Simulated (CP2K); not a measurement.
**TiCl4 (titanium tetrachloride) at PM6**

Aim: the energy change on altering one bond length of TiCl4 (titanium tetrachloride) at PM6, from 2 runs. 

The calculation is run with CP2K 2026.2.

2 further runs of the same task are left out: 1 that didn't finish, 1 set aside as unsound or not needed.

## (1) The molecule

TiCl4: 5 atoms, total charge 0, spin state singlet. SMILES: `[Cl][Ti]([Cl])([Cl])[Cl]`. The shape comes from GFN2-xTB, which is rough for such elements, and wasn't checked as a minimum.

Bond lengths: Cl1–Ti2 2.111 Å, Ti2–Cl3 2.112 Å, Ti2–Cl4 2.111 Å, Ti2–Cl5 2.111 Å. Angles: Cl1–Ti2–Cl3 109.5°, Cl1–Ti2–Cl4 109.5°, Cl1–Ti2–Cl5 109.5°, Cl3–Ti2–Cl4 109.4°, Cl3–Ti2–Cl5 109.5°, Cl4–Ti2–Cl5 109.5°.

## (2) Energy and gradient at PM6

File run.inp:

```
&FORCE_EVAL
   METHOD Quickstep
   &DFT
      CHARGE 0
      MULTIPLICITY 1
      ! Quickstep
      &QS
         METHOD PM6
         EPS_DEFAULT 1.0E-10
         &SE
            &COULOMB
               CUTOFF [angstrom] 50
               RC_RANGE [angstrom] 0
            &END COULOMB
            &EXCHANGE
               CUTOFF [angstrom] 50
               RC_RANGE [angstrom] 0
            &END EXCHANGE
         &END SE
      &END QS
      ! no periodic images
      &POISSON
         PERIODIC NONE
         POISSON_SOLVER ANALYTIC
      &END POISSON
      &SCF
         SCF_GUESS ATOMIC
         EPS_SCF 1.0E-07
         MAX_SCF 40
         &OT ON
            MINIMIZER CG
            PRECONDITIONER FULL_ALL
         &END OT
         &OUTER_SCF
            EPS_SCF 1.0E-07
            MAX_SCF 8
         &END OUTER_SCF
      &END SCF
      ! extra output
      &PRINT
         &MOMENTS
            PERIODIC F
            REFERENCE COM
            MAX_MOMENT 1
         &END MOMENTS
         &MO_CUBES
            NLUMO 1
            NHOMO -1
            WRITE_CUBE F
         &END MO_CUBES
         &HIRSHFELD OFF
         &END HIRSHFELD
      &END PRINT
   &END DFT
   ! atoms, cell and kinds
   &SUBSYS
      ! vacuum box
      &CELL
         ABC [angstrom] 13 13.2 13.4
         PERIODIC NONE
      &END CELL
      &COORD
         Cl    -1.000410    -0.067700     1.858110
         Ti    -0.000240     0.000380     0.000030
         Cl     1.709240    -1.236930     0.075630
         Cl    -1.294850    -0.681690    -1.521700
         Cl     0.586260     1.985940    -0.412070
      &END COORD
      &TOPOLOGY
         &CENTER_COORDINATES
         &END CENTER_COORDINATES
      &END TOPOLOGY
   &END SUBSYS
   &PRINT
      &FORCES ON
      &END FORCES
   &END PRINT
&END FORCE_EVAL

&GLOBAL
   PROJECT_NAME run
   RUN_TYPE ENERGY_FORCE
   PRINT_LEVEL MEDIUM
&END GLOBAL
```

Command:

```
$ OMP_NUM_THREADS=1 cp2k.psmp -i run.inp -o run.out
```

What it wrote:

```text
CP2K| version string:                                       CP2K version 2026.2
[...]
 GLOBAL| Method name                                                        CP2K
[...]
 GLOBAL| Run type                                                   ENERGY_FORCE
[...]
                             - Atoms:                                          5
[...]
                             - Spherical basis functions:                     45
[...]
 Number of electrons:                                                         32
[...]
     1 OT CG       0.15E+00    0.0     0.15463098       -37.9091769695 -3.79E+01
[...]
    38 OT CG       0.13E+00    0.0     0.00000007       -40.1455028163 -6.11E-13
  *** SCF run converged in    38 steps ***
  Core-core repulsion energy [eV]:                           1733.65423416105159
  Core Hamiltonian energy [eV]:                             -1721.62720715541241
  Two-electron integral energy [eV]:                        -2208.88342850887875
  Electronic energy [eV]:                                   -2826.06892140985155
  Total energy [eV]:                                        -1092.41468724879996
  Atomic reference energy [eV]:                              1084.99610609972797
  Heat of formation [kcal/mol]:                              -171.07655898736422
[...]
 SE_DIPOLE| Moment [Debye]          0.00249143      -0.00376476       0.00075117
 SE_DIPOLE| Derivative [a.u.]       0.00000000       0.00000000       0.00000000
 *** WARNING in qs_scf_post_se.F:140 :: Printing of MO cube files not ***
 *** implemented for Semi-Empirical method.                           ***
 ENERGY| Total FORCE_EVAL ( QS ) energy [hartree]            -40.145502816300272
 FORCES| Atomic forces [hartree/bohr]
 FORCES|   Atom     x               y               z               |f|
 FORCES|      1 -7.85104340E-03 -5.22535763E-04  1.45757805E-02   1.65639761E-02
 FORCES|      2  7.19978603E-05 -1.07506349E-04  2.99392903E-05   1.32806882E-04
 FORCES|      3  1.33522488E-02 -9.65847021E-03  5.93293928E-04   1.64900150E-02
 FORCES|      4 -1.01825166E-02 -5.35053945E-03 -1.19585422E-02   1.65927288E-02
 FORCES|      5  4.60931334E-03  1.56390518E-02 -3.24047155E-03   1.66230673E-02
 FORCES| Sum     6.38378239E-16  2.22044605E-16  5.55111512E-17
 FORCES| Total atomic force                                       6.78168173E-16
[...]
```

Run time: 0.97 s. Hardware: 1 thread of Arm Neoverse N1, shared host; peak memory 0.14 GiB.

## (3) The distorted shape at the same level

File gas.inp:

```
&GLOBAL
 PROJECT_NAME gas
 RUN_TYPE ENERGY_FORCE
 PRINT_LEVEL MEDIUM
&END GLOBAL

&FORCE_EVAL
 METHOD QUICKSTEP
 &DFT
  CHARGE 0
  MULTIPLICITY 1
  ! Quickstep
  &QS
   METHOD PM6
   EPS_DEFAULT 1.0E-10
   &SE
    &COULOMB
     CUTOFF [angstrom] 50
     RC_RANGE [angstrom] 0
    &END COULOMB
    &EXCHANGE
     CUTOFF [angstrom] 50
     RC_RANGE [angstrom] 0
    &END EXCHANGE
   &END SE
  &END QS
  &POISSON
   PERIODIC NONE
   POISSON_SOLVER ANALYTIC
  &END POISSON
  &SCF
   SCF_GUESS ATOMIC
   EPS_SCF 1.0E-07
   MAX_SCF 40
   &OT ON
    MINIMIZER CG
    PRECONDITIONER FULL_ALL
   &END OT
   &OUTER_SCF
    EPS_SCF 1.0E-07
    MAX_SCF 8
   &END OUTER_SCF
  &END SCF
  &PRINT
   &MOMENTS
    PERIODIC F
    REFERENCE COM
    MAX_MOMENT 1
   &END MOMENTS
   &MO_CUBES
    NLUMO 1
    NHOMO -1
    WRITE_CUBE F
   &END MO_CUBES
   &HIRSHFELD OFF
   &END HIRSHFELD
  &END PRINT
 &END DFT
 &SUBSYS
  &CELL
   ABC [angstrom] 13 14.4 13.4
   PERIODIC NONE
  &END CELL
  &COORD
   Cl    -1.352317    -1.259059     2.105375
   Ti    -0.352147    -1.190979     0.247295
   Cl     1.357333    -2.428289     0.322895
   Cl    -1.646757    -1.873049    -1.274435
   Cl     0.586260     1.985940    -0.412070
  &END COORD
  &TOPOLOGY
   &CENTER_COORDINATES
   &END CENTER_COORDINATES
  &END TOPOLOGY
 &END SUBSYS
 &PRINT
  &FORCES ON
  &END FORCES
 &END PRINT
&END FORCE_EVAL
```

Command:

```
$ OMP_NUM_THREADS=1 cp2k.psmp -i gas.inp -o gas.out
```

What it wrote:

```text
CP2K| version string:                                       CP2K version 2026.2
[...]
 GLOBAL| Method name                                                        CP2K
[...]
 GLOBAL| Run type                                                   ENERGY_FORCE
[...]
                             - Atoms:                                          5
[...]
                             - Spherical basis functions:                     45
[...]
 Number of electrons:                                                         32
[...]
     1 OT CG       0.15E+00    0.0     0.15282385       -38.0195681494 -3.80E+01
[...]
    10 OT CG       0.42E+00    0.0     0.00000003       -40.0383120580 -2.32E-12
  *** SCF run converged in    10 steps ***
  Core-core repulsion energy [eV]:                           1565.21485591965643
  Core Hamiltonian energy [eV]:                             -1726.88572509980577
  Two-electron integral energy [eV]:                        -1855.65401839724109
  Electronic energy [eV]:                                   -2654.71273429842631
  Total energy [eV]:                                        -1089.49787837876966
  Atomic reference energy [eV]:                              1084.99610609972797
  Heat of formation [kcal/mol]:                              -103.81334319426901
[...]
 SE_DIPOLE| Moment [Debye]          2.42092250       8.18655117      -1.69894877
 SE_DIPOLE| Derivative [a.u.]       0.00000000       0.00000000       0.00000000
 *** WARNING in qs_scf_post_se.F:140 :: Printing of MO cube files not ***
 *** implemented for Semi-Empirical method.                           ***
 ENERGY| Total FORCE_EVAL ( QS ) energy [hartree]            -40.038312057998070
 FORCES| Atomic forces [hartree/bohr]
 FORCES|   Atom     x               y               z               |f|
 FORCES|      1 -3.08896360E-03  3.01631887E-03  6.84773882E-03   8.09514685E-03
 FORCES|      2  1.30264056E-02  4.37272055E-02 -9.06801071E-03   4.65186474E-02
 FORCES|      3  7.83304251E-03 -1.67598909E-03 -3.75397922E-04   8.01912826E-03
 FORCES|      4 -4.30121195E-03  5.21746573E-04 -6.86691389E-03   8.11955357E-03
 FORCES|      5 -1.34692726E-02 -4.55892818E-02  9.46258371E-03   4.84700362E-02
 FORCES| Sum    -6.93889390E-17  0.00000000E+00  3.19189120E-16
 FORCES| Total atomic force                                       3.26644331E-16
[...]
```

It took 1.1 s on 1 thread of Arm Neoverse N1, shared host; peak memory 0.14 GiB.

## (4) Outcome

At PM6:

| quantity | value |
| --- | --- |
| first shape: total energy | -40.14550 Eh |
| first shape: dipole moment | 0.00 D |
| first shape: heat of formation at this unrelaxed shape | -171.1 kcal/mol |
| first shape: largest force on an atom | 0.855 eV/Å |
| distorted shape: total energy | -40.03831 Eh |
| distorted shape: dipole moment | 8.70 D |
| distorted shape: heat of formation at this unrelaxed shape | -103.8 kcal/mol |
| distorted shape: largest force on an atom | 2.492 eV/Å |
| energy change with the Ti2–Cl5 bond stretched from 2.111 to 3.378 Å | 2.917 eV |

**Reading.** With the Ti2–Cl5 bond stretched from 2.111 to 3.378 Å the energy rises by 2.92 eV (281 kJ/mol). The first shape isn't relaxed at this level, so the change isn't measured from a minimum. A restricted reference can't describe the breaking bond well at this length. The largest force (first shape) is 0.85 eV/Å: the shape isn't a stationary point for this species at this level.
